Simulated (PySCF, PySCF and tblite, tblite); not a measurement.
# C₆H₈O₂: a path driven as ring inversion, and NMR exchange

Aim: the barrier and rate of ring inversion in C₆H₈O₂ (`O=C1CCC(=O)CC1`), and what it does to NMR lines.

Computed with tblite 0.8.0 (tight binding) and PySCF 2.14.0 (DFT, with response routines of our own); each step states its level. Atoms count from 0 throughout.

## 1. The molecule as given

16 atoms, charge 0, multiplicity 1; geometry from: force field or distance geometry start.

Bonds of the start (Å): C1–C2 1.50, C1–C7 1.51, C2–C3 1.54, C2–H8 1.10, C2–H9 1.10, C3–C4 1.50, C3–H10 1.09, C3–H11 1.10, C4–C6 1.51, C4–O5 1.23, C6–C7 1.52, C6–H12 1.08, C6–H13 1.10, C7–H14 1.08, C7–H15 1.09, O0–C1 1.24.

## 2. GFN2-xTB relaxation, start minimum

The job: settings as JSON, then the geometry in Å.

```
{"job": {"xc": "GFN2-xTB", "basis": "xTB", "kind": "relax"}, "charge": 0, "multiplicity": 1}
O      1.183600    -2.317400     0.697800
C      0.632500    -1.251600     0.368600
C     -0.786900    -0.960000     0.762900
C     -1.437500    -0.016000    -0.262100
C     -0.639500     1.254000    -0.374400
O     -1.181000     2.313500    -0.704800
C      0.847500     1.185700    -0.104600
C      1.390300    -0.198900    -0.407900
H     -1.349300    -1.900300     0.804500
H     -0.793700    -0.504800     1.761600
H     -1.482400    -0.493800    -1.244700
H     -2.458700     0.222300     0.064100
H      1.355200     1.928600    -0.707500
H      1.004700     1.431900     0.952000
H      2.443700    -0.247800    -0.153200
H      1.263800    -0.436700    -1.463600
```

The run is started by

```bash
$ OMP_NUM_THREADS=1 python ens_run.py task.json out
```

One launch serves the whole session.

Output:

```text
step      E/eV     max force
  0    -681.47258    3.185
  1    -681.47814    3.748
  2    -681.59935    0.547
  3    -681.60702    0.267
  4    -681.61914    0.448
  5    -681.62153    0.383
  6    -681.62368    0.115
  7    -681.62510    0.117
  8    -681.62624    0.158
  9    -681.62715    0.109
 10    -681.62787    0.077
 11    -681.62836    0.087
 12    -681.62863    0.055
 13    -681.62874    0.019
 14    -681.62879    0.018
 15    -681.62883    0.024
 16    -681.62888    0.026
 17    -681.62894    0.022
 18    -681.62899    0.020
 19    -681.62903    0.018
 20    -681.62906    0.019
 21    -681.62910    0.019
 22    -681.62916    0.026
 23    -681.62925    0.036
 24    -681.62936    0.036
 25    -681.62946    0.024
 26    -681.62952    0.020
 27    -681.62956    0.013
 28    -681.62958    0.016
 29    -681.62960    0.012
 30    -681.62961    0.005
 31    -681.62961    0.003
 32    -681.62961    0.002
```

The energy fell by 0.157 eV, and the atoms moved 0.04 Å (root mean square).

## 3. Relaxed scan, ring torsion 4 driven

The job: settings as JSON, then the geometry in Å.

```
{"job": {"xc": "GFN2-xTB", "basis": "xTB", "coordinate": [["t", [4, 6, 7, 1], 1.0]], "kind": "drive"}, "charge": 0, "multiplicity": 1}
O      1.186562    -2.329474     0.702823
C      0.659169    -1.293805     0.390075
C     -0.770325    -0.957180     0.748279
C     -1.417883    -0.005672    -0.251435
C     -0.660122     1.294672    -0.392267
O     -1.187723     2.330009    -0.705737
C      0.819236     1.178804    -0.104072
C      1.367137    -0.213697    -0.395615
H     -1.342646    -1.882292     0.837090
H     -0.751032    -0.495066     1.740129
H     -1.443257    -0.469969    -1.242113
H     -2.450609     0.212267     0.026473
H      1.353993     1.938918    -0.676321
H      0.958236     1.417024     0.955015
H      2.437354    -0.265560    -0.187824
H      1.234312    -0.450035    -1.455912
```

Output:

```text
point  coordinate     E/eV
  0    -43.900     -681.60060
  1    -29.600     -681.53810
  2    -14.800     -681.47957
  3      0.100     -681.46175
  4     14.800     -681.48685
  5     29.300     -681.52735
  6     43.600     -681.56028
  7     57.700     -681.56548
```

The highest point is number 3, 3.2 kcal/mol above the first.

## 4. Relaxed scan, ring torsion 1 driven

The job: settings as JSON, then the geometry in Å.

```
{"job": {"xc": "GFN2-xTB", "basis": "xTB", "coordinate": [["t", [1, 2, 3, 4], 1.0]], "kind": "drive"}, "charge": 0, "multiplicity": 1}
O      0.996253    -2.390439    -0.310209
C      0.606263    -1.320662     0.076851
C     -0.789845    -1.089899     0.610733
C     -1.474601     0.082086    -0.100791
C     -0.609915     1.322694    -0.079730
O     -1.000172     2.392872     0.305926
C      0.786052     1.091590    -0.613689
C      1.471176    -0.080150     0.097901
H     -1.379374    -2.000771     0.495236
H     -0.708243    -0.867043     1.677779
H     -1.652840    -0.184180    -1.145935
H     -2.436422     0.300326     0.365934
H      0.703609     0.867779    -1.680520
H      1.375661     2.002558    -0.499172
H      1.650277     0.186359     1.142850
H      2.432548    -0.298473    -0.369837
```

Output:

```text
point  coordinate     E/eV
  0    -38.800     -681.55030
  1    -25.100     -681.51104
  2    -11.200     -681.47802
  3      2.900     -681.46185
  4     17.000     -681.48726
  5     31.000     -681.54534
  6     44.600     -681.60310
  7     57.800     -681.62784
```

The highest point is number 3, 2.0 kcal/mol above the first.

## 5. Nudged elastic band, leg 1

The job: settings as JSON, then the geometry in Å.

```
{"job": {"xc": "GFN2-xTB", "basis": "xTB", "kind": "neb"}, "charge": 0, "multiplicity": 1}
O      1.186562    -2.329474     0.702823
C      0.659169    -1.293805     0.390075
C     -0.770325    -0.957180     0.748279
C     -1.417883    -0.005672    -0.251435
C     -0.660122     1.294672    -0.392267
O     -1.187723     2.330009    -0.705737
C      0.819236     1.178804    -0.104072
C      1.367137    -0.213697    -0.395615
H     -1.342646    -1.882292     0.837090
H     -0.751032    -0.495066     1.740129
H     -1.443257    -0.469969    -1.242113
H     -2.450609     0.212267     0.026473
H      1.353993     1.938918    -0.676321
H      0.958236     1.417024     0.955015
H      2.437354    -0.265560    -0.187824
H      1.234312    -0.450035    -1.455912
```

Output:

```text
image   E - E0 / eV
  0       0.0000
  1       0.0594
  2       0.1490
  3       0.1620
  4       0.1030
  5       0.0655
  6       0.0602
```

The highest point is number 3, 3.7 kcal/mol above the first.

## 6. Saddle search, leg 1

The job: settings as JSON, then the geometry in Å.

```
{"job": {"xc": "GFN2-xTB", "basis": "xTB", "kind": "saddle"}, "charge": 0, "multiplicity": 1}
O      0.956873    -2.491712     0.067924
C      0.567542    -1.358519     0.193881
C     -0.805253    -1.016849     0.713695
C     -1.467388     0.014280    -0.199254
C     -0.688017     1.304579    -0.167634
O     -1.209886     2.378109    -0.005108
C      0.803120     1.179586    -0.389675
C      1.460981    -0.180745    -0.126594
H     -1.405688    -1.925491     0.779628
H     -0.697981    -0.602539     1.719843
H     -1.482528    -0.356578    -1.227632
H     -2.495908     0.205770     0.110344
H      0.961328     1.460757    -1.435454
H      1.281295     1.961558     0.204338
H      2.134014    -0.094570     0.731984
H      2.087497    -0.477636    -0.970286
```

Output:

```text
step      E/eV     max force
  0    -681.46764   0.0438
  1    -681.46240   0.0771
  2    -681.46163   0.1147
  3    -681.46213   0.0162
  4    -681.46213   0.0171
  5    -681.46212   0.0273
  6    -681.46214   0.0010
lowest wavenumbers (cm-1): -150.1 11.3 139.0 353.3 356.7 434.8
```

Point group C2; 1 imaginary mode, 150i cm⁻¹, carried by C7, C6, H14, H15. Steps downhill from it reached both ends.

## 7. Nudged elastic band, leg 2

The job: settings as JSON, then the geometry in Å.

```
{"job": {"xc": "GFN2-xTB", "basis": "xTB", "kind": "neb"}, "charge": 0, "multiplicity": 1}
O      0.996253    -2.390439    -0.310209
C      0.606263    -1.320662     0.076851
C     -0.789845    -1.089899     0.610733
C     -1.474601     0.082086    -0.100791
C     -0.609915     1.322694    -0.079730
O     -1.000172     2.392872     0.305926
C      0.786052     1.091590    -0.613689
C      1.471176    -0.080150     0.097901
H     -1.379374    -2.000771     0.495236
H     -0.708243    -0.867043     1.677779
H     -1.652840    -0.184180    -1.145935
H     -2.436422     0.300326     0.365934
H      0.703609     0.867779    -1.680520
H      1.375661     2.002558    -0.499172
H      1.650277     0.186359     1.142850
H      2.432548    -0.298473    -0.369837
```

Output:

```text
image   E - E0 / eV
  0       0.0000
  1       0.0330
  2       0.0931
  3       0.1075
  4       0.0650
  5      -0.0230
  6      -0.0602
```

The highest point is number 3, 2.5 kcal/mol above the first.

## 8. Saddle search, leg 2

The job: settings as JSON, then the geometry in Å.

```
{"job": {"xc": "GFN2-xTB", "basis": "xTB", "kind": "saddle"}, "charge": 0, "multiplicity": 1}
O      1.244217    -2.368047     0.082382
C      0.700768    -1.298877     0.191893
C     -0.800500    -1.191859     0.345301
C     -1.453170     0.184365     0.166027
C     -0.576617     1.355307    -0.221844
O     -0.978644     2.487696    -0.139962
C      0.801584     1.010172    -0.727031
C      1.461268     0.001237     0.211858
H     -1.240260    -1.922536    -0.336920
H     -1.010580    -1.566078     1.352013
H     -2.213034     0.125475    -0.619283
H     -1.989288     0.477557     1.071380
H      0.704096     0.577122    -1.725720
H      1.397715     1.920664    -0.806126
H      1.455327     0.390788     1.233962
H      2.497118    -0.182986    -0.077929
```

Output:

```text
step      E/eV     max force
  0    -681.46191   0.0475
  1    -681.46213   0.0324
  2    -681.46213   0.0203
  3    -681.46214   0.0055
  4    -681.46214   0.0010
lowest wavenumbers (cm-1): -150.2 11.1 139.0 353.3 356.7 434.8
```

Point group C2; 1 imaginary mode, 150i cm⁻¹, carried by C3, C2, H10, H9. Steps downhill from it reached both ends.

## 9. Shieldings, start: CAM-B3LYP/pcSseg-1

The job: settings as JSON, then the geometry in Å.

```
{"job": {"kind": "nmr", "xc": "CAM-B3LYP", "basis": "pcSseg-1", "pop": false}, "charge": 0, "multiplicity": 1}
O      1.186562    -2.329474     0.702823
C      0.659169    -1.293805     0.390075
C     -0.770325    -0.957180     0.748279
C     -1.417883    -0.005672    -0.251435
C     -0.660122     1.294672    -0.392267
O     -1.187723     2.330009    -0.705737
C      0.819236     1.178804    -0.104072
C      1.367137    -0.213697    -0.395615
H     -1.342646    -1.882292     0.837090
H     -0.751032    -0.495066     1.740129
H     -1.443257    -0.469969    -1.242113
H     -2.450609     0.212267     0.026473
H      1.353993     1.938918    -0.676321
H      0.958236     1.417024     0.955015
H      2.437354    -0.265560    -0.187824
H      1.234312    -0.450035    -1.455912
```

Output:

```text
coarse grid: 13648 points
cycle   1  E = -383.3247986803  dE =  1.633e+00  |g| = 1.165e+00  |ddm| = 3.648e+00
cycle   2  E = -382.7875168957  dE =  5.373e-01  |g| = 2.120e+00  |ddm| = 3.019e+00
cycle   3  E = -383.5921290943  dE = -8.046e-01  |g| = 1.155e-01  |ddm| = 2.121e+00
cycle   4  E = -383.5946420830  dE = -2.513e-03  |g| = 6.294e-02  |ddm| = 1.322e-01
cycle   5  E = -383.5955731743  dE = -9.311e-04  |g| = 1.010e-02  |ddm| = 6.186e-02
cycle   6  E = -383.5955978594  dE = -2.469e-05  |g| = 3.457e-03  |ddm| = 1.465e-02
cycle   7  E = -383.5956008892  dE = -3.030e-06  |g| = 1.126e-03  |ddm| = 7.442e-03
final grid: 132640 points
cycle   8  E = -383.6846575271  dE = -3.392e-05  |g| = 4.774e-03  |ddm| = 1.908e-02
cycle   9  E = -383.6846525241  dE =  5.003e-06  |g| = 7.191e-03  |ddm| = 8.069e-03
cycle  10  E = -383.6846623432  dE = -9.819e-06  |g| = 8.529e-04  |ddm| = 5.392e-03
cycle  11  E = -383.6846624687  dE = -1.255e-07  |g| = 1.687e-04  |ddm| = 7.130e-04
cycle  12  E = -383.6846624756  dE = -6.875e-09  |g| = 3.452e-05  |ddm| = 1.963e-04
cycle  13  E = -383.6846624759  dE = -3.411e-10  |g| = 1.244e-05  |ddm| = 4.875e-05
converged SCF energy = -383.6846624759

GIAO shielding tensors (ppm)
atom      isotropic    diamagn.    paramagn.     s11        s22        s33       span
  0 O     -352.964     397.856    -750.820   -963.252   -436.629    340.990   1304.242
  1 C      -32.480     248.724    -281.204   -117.545    -77.252     97.357    214.902
  2 C      145.078     251.630    -106.552    129.716    134.082    171.436     41.720
  3 C      145.096     251.631    -106.535    129.741    134.098    171.448     41.707
  4 C      -32.483     248.729    -281.212   -117.535    -77.285     97.371    214.906
  5 O     -352.908     397.850    -750.758   -963.131   -436.575    340.982   1304.113
  6 C      145.077     251.630    -106.554    129.704    134.096    171.430     41.727
  7 C      145.097     251.628    -106.531    129.745    134.106    171.441     41.696
  8 H       29.221      29.635      -0.414     24.872     28.821     33.968      9.096
  9 H       29.276      30.518      -1.242     26.729     27.544     33.555      6.826
 10 H       29.277      30.513      -1.236     26.726     27.546     33.560      6.834
 11 H       29.221      29.632      -0.412     24.872     28.821     33.969      9.097
 12 H       29.221      29.633      -0.412     24.873     28.822     33.968      9.095
 13 H       29.275      30.516      -1.241     26.728     27.543     33.555      6.827
 14 H       29.221      29.633      -0.412     24.873     28.821     33.970      9.096
 15 H       29.276      30.510      -1.234     26.724     27.544     33.560      6.836
```

Run time: 39 s. Hardware: 1 thread of Intel Xeon Platinum 8259CL at 2.50GHz, shared host; peak memory 0.87 GiB.

In short: HOMO -8.83 eV, LUMO 0.47 eV; dipole 0.00 D.

[end of part 1 of 2]
